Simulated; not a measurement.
# AlFH4O2Si: molecular dynamics, part 2 of 2

The plan is to follow the molecule's vibrations and see whether its bonds hold. The start is relaxed first. Runs: 150 steps of 1 fs at constant energy, with velocities drawn for 300 K; 150 steps of 0.5 fs at constant energy, with velocities drawn for 300 K.

RHF/STO-3G. Earlier steps stand in the parts before.

## Step 8: More of the same log: dynamics from the last frame of an earlier run

Output, continued, cut to the lines that bear on the results:

```text
md step    75: t =    37.50 fs  T =   160.8 K  F+E_penalty+E_count = -21029.18598115 eV  E_kin = 0.145503 eV  conserved = -21029.04047852 eV  (25 SCF iters)
[...]
md step    94: t =    47.00 fs  T =   187.4 K  F+E_penalty+E_count = -21029.21008801 eV  E_kin = 0.169537 eV  conserved = -21029.04055075 eV  (25 SCF iters)
[...]
md step   113: t =    56.50 fs  T =   286.1 K  F+E_penalty+E_count = -21029.29965863 eV  E_kin = 0.258870 eV  conserved = -21029.04078869 eV  (25 SCF iters)
[...]
md step   132: t =    66.00 fs  T =   239.3 K  F+E_penalty+E_count = -21029.25699655 eV  E_kin = 0.216485 eV  conserved = -21029.04051156 eV  (25 SCF iters)
[...]
md step   149: t =    74.50 fs  T =   239.8 K  F+E_penalty+E_count = -21029.25762634 eV  E_kin = 0.216990 eV  conserved = -21029.04063586 eV  (25 SCF iters)
[...]
Total energy: -21029.26227671 eV, -772.8111345232 hartree
Atom 0 at    -0.040837    -0.169757    -0.097181 Å, force     0.509415     0.355823     2.162510 eV/Å
Atom 1 at    -0.219329    -0.510874     1.514862 Å, force     0.354250    -0.065052    -1.847130 eV/Å
Atom 2 at    -1.253541    -0.413571     2.754276 Å, force    -0.083839    -0.451185     0.269708 eV/Å
Atom 3 at    -0.821860    -1.342143     3.757176 Å, force    -0.183008     0.259792    -0.021556 eV/Å
Atom 4 at    -1.227178     0.911270     3.272792 Å, force    -0.234699     0.047442     0.176810 eV/Å
Atom 5 at    -2.597023    -0.769762     2.388129 Å, force     0.235406     0.211786     0.045903 eV/Å
Atom 6 at     1.446536     0.246860    -0.515686 Å, force     0.037545    -0.122956    -0.345650 eV/Å
Atom 7 at    -1.345949     0.039887    -1.094555 Å, force     0.316961     0.090959    -0.548979 eV/Å
Atom 8 at    -2.059413    -0.500233    -0.713791 Å, force    -0.952031    -0.326608     0.108384 eV/Å
Dipole moment:    -0.248540    -0.247469     0.073477 e Å
```

Run time: 2.6 min. Hardware: 1 thread of Arm Neoverse N1, shared host; peak memory 0.083 GiB.

## Step 9: What the atoms did

The trajectory, every 11 steps (energies from step 0):

```
time (fs)  T (K)  potential energy change (meV/atom)  total energy change (meV/atom)
      0.0    300                                 0.0                            0.00
      5.5    259                                 4.1                            0.00
     11.0    202                                 9.8                           -0.01
     16.5    254                                 4.7                            0.01
     22.0    212                                 8.8                           -0.01
     27.5    136                                16.5                            0.02
     33.0    112                                19.0                            0.03
     38.5    186                                11.5                            0.02
     44.0    194                                10.7                            0.05
     49.5    195                                10.6                            0.04
     55.0    282                                 1.8                            0.04
     60.5    187                                11.4                            0.06
     66.0    239                                 6.1                            0.03
     71.5    220                                 8.1                            0.05
     75.0    245                                 5.5                            0.01
```

time (fs), T (K) and a bar:
```
      0.0        300 ##############################
      3.5        277 ###########################
      6.5        235 ####################
     10.0        189 #############
     13.0        200 ###############
     16.5        254 #######################
     19.5        226 ###################
     23.0        199 ###############
     26.0        138 ######
     29.5        128 ####
     32.5        100 
     36.0        140 ######
     39.0        198 ###############
     42.5        210 ################
     45.5        205 ################
     49.0        183 ############
     52.0        271 ##########################
     55.5        282 ###########################
     58.5        244 ######################
     62.0        198 ###############
     65.0        240 #####################
     68.5        269 #########################
     71.5        220 ##################
     75.0        245 ######################
```

## Step 10: Snapshots as a file

Positions (Å) and forces (eV/Å):

```xyz
9
time_fs=9.5 T=181 dE=0.1083
Al   -0.052   -0.080   -0.004    0.273    0.282   -2.031
O    -0.260   -0.570    1.477   -0.458    0.057    2.647
Si   -1.240   -0.410    2.782   -0.346   -0.101   -0.863
H    -1.157   -1.605    3.489   -0.017   -0.830    0.695
H    -0.982    0.654    3.683    0.461    0.298   -0.146
H    -2.591   -0.237    2.359   -0.016    0.022   -0.061
F     1.382    0.234   -0.598    0.920    0.212   -0.028
O    -1.224   -0.068   -1.170   -1.365    0.083    0.229
H    -2.122   -0.132   -0.742    0.548   -0.023   -0.442
9
time_fs=19.0 T=238 dE=0.0565
Al   -0.041   -0.047   -0.013    0.877   -0.703    0.660
O    -0.303   -0.602    1.517    1.014    0.420   -1.524
Si   -1.255   -0.421    2.803   -0.732    0.046   -0.545
H    -1.176   -1.546    3.628    0.125   -0.620    0.565
H    -0.896    0.726    3.529    0.053    0.546    0.409
H    -2.608   -0.305    2.368   -0.117    0.175    0.166
F     1.415    0.237   -0.654   -0.282   -0.003    0.606
O    -1.218   -0.081   -1.164   -0.498    0.252   -0.328
H    -2.100   -0.091   -0.740   -0.440   -0.113   -0.008
9
time_fs=28.0 T=136 dE=0.1489
Al   -0.010   -0.033   -0.015   -1.122   -0.940   -0.067
O    -0.306   -0.617    1.510    0.165    0.114   -0.689
Si   -1.281   -0.433    2.825    0.625    0.447   -0.285
H    -1.142   -1.480    3.811   -0.005    0.277   -0.647
H    -0.865    0.795    3.412   -0.205    0.067    0.378
H    -2.660   -0.278    2.478    0.092   -0.208   -0.037
F     1.438    0.240   -0.683   -0.414   -0.012    0.659
O    -1.246   -0.081   -1.165    1.549    0.368    0.035
H    -2.151   -0.131   -0.822   -0.686   -0.113    0.654
9
time_fs=37.5 T=161 dE=0.1262
Al   -0.003   -0.045   -0.019   -0.282   -0.392   -0.958
O    -0.303   -0.623    1.477   -0.903    0.346    1.635
Si   -1.290   -0.422    2.832    1.294   -0.195   -0.293
H    -1.054   -1.493    3.801   -0.110    0.733   -0.894
H    -0.994    0.833    3.490   -0.023   -0.512   -0.355
H    -2.692   -0.387    2.544    0.225   -0.126   -0.273
F     1.444    0.243   -0.685   -0.441   -0.038    0.688
O    -1.250   -0.065   -1.152    0.462    0.255    0.430
H    -2.100   -0.230   -0.687   -0.221   -0.072    0.019
9
time_fs=47.0 T=187 dE=0.1021
Al   -0.007   -0.073   -0.039    0.282   -0.642    1.743
O    -0.332   -0.608    1.500    1.037    0.953   -1.617
Si   -1.270   -0.409    2.805    0.101   -0.805    0.440
H    -0.938   -1.519    3.661   -0.230    0.558    0.099
H    -1.091    0.839    3.515   -0.053   -0.459   -0.425
H    -2.634   -0.568    2.423   -0.167    0.296    0.157
F     1.434    0.245   -0.657    0.246    0.051    0.304
O    -1.246   -0.038   -1.116   -1.579   -0.226   -0.025
H    -2.050   -0.350   -0.616    0.362    0.274   -0.676
9
time_fs=56.0 T=284 dE=0.0146
Al   -0.007   -0.115   -0.025   -0.598    0.227   -1.147
O    -0.322   -0.554    1.471    0.620   -0.228    0.797
Si   -1.252   -0.418    2.776   -0.652    0.478   -0.304
H    -0.917   -1.389    3.718    0.192   -0.730    0.615
H    -1.147    0.846    3.408    0.180    0.289    0.008
H    -2.616   -0.565    2.402   -0.189   -0.121    0.064
F     1.431    0.248   -0.617    0.271   -0.005    0.163
O    -1.279   -0.012   -1.093   -0.657   -0.262   -0.171
H    -2.124   -0.427   -0.769    0.835    0.351   -0.024
9
time_fs=65.5 T=240 dE=0.0543
Al   -0.022   -0.153   -0.044   -0.185    0.686   -1.443
O    -0.278   -0.509    1.476    0.236   -1.014    0.880
Si   -1.248   -0.427    2.756   -0.612    0.895   -0.311
H    -0.910   -1.307    3.780    0.365   -0.775    0.549
H    -1.113    0.886    3.240   -0.156    0.560    0.516
H    -2.628   -0.619    2.447    0.090   -0.136   -0.151
F     1.439    0.250   -0.566   -0.031   -0.141    0.024
O    -1.316    0.017   -1.087    0.321   -0.043   -0.262
H    -2.109   -0.484   -0.797   -0.029   -0.031    0.198
9
time_fs=75.0 T=245 dE=0.0499
Al   -0.041   -0.170   -0.097    0.509    0.356    2.163
O    -0.219   -0.511    1.515    0.354   -0.065   -1.847
Si   -1.254   -0.414    2.754   -0.084   -0.451    0.270
H    -0.822   -1.342    3.757   -0.183    0.260   -0.022
H    -1.227    0.911    3.273   -0.235    0.047    0.177
H    -2.597   -0.770    2.388    0.235    0.212    0.046
F     1.446    0.247   -0.516    0.037   -0.123   -0.346
O    -1.346    0.040   -1.095    0.317    0.091   -0.549
H    -2.059   -0.500   -0.714   -0.952   -0.327    0.108
```

On run 2: The temperature starts at 300 K and averages 229 K in the second half, where it ranges from 161 to 291 K. The total energy strays from its start by at most 0.07 meV/atom, 0.3 % of the mean kinetic energy, which is good for a step of 0.5 fs. The bonds all hold.

## Step 11: Outcome

What follows sums up all 2 parts.

| quantity | value |
| --- | --- |
| relaxation of the start | 10 moves, 0.856 eV lower |
| run 1: length | 150 steps of 1 fs |
| run 1: temperature, first and last step | 300 and 184 K |
| run 1: temperature, second half | mean 150 K, from 80 to 240 K |
| run 1: potential energy, second half | +15 meV/atom from this run's first step |
| run 1: largest change of the total energy | 0.40 meV/atom |
| run 1: bonds formed or broken | 0 |
| run 2: length | 150 steps of 0.5 fs |
| run 2: temperature, first and last step | 300 and 245 K |
| run 2: temperature, second half | mean 229 K, from 161 to 291 K |
| run 2: potential energy, second half | +7 meV/atom from this run's first step |
| run 2: largest change of the total energy | 0.07 meV/atom |
| run 2: bonds formed or broken | 0 |

Mean temperatures of the second halves: 150 K, 229 K. No bond formed or broke in any run. 75 fs on 9 atoms is far too short and small for converged averages. The nuclei move classically, without zero-point motion, which matters most for hydrogen. In so small a basis the energies are only a sketch.
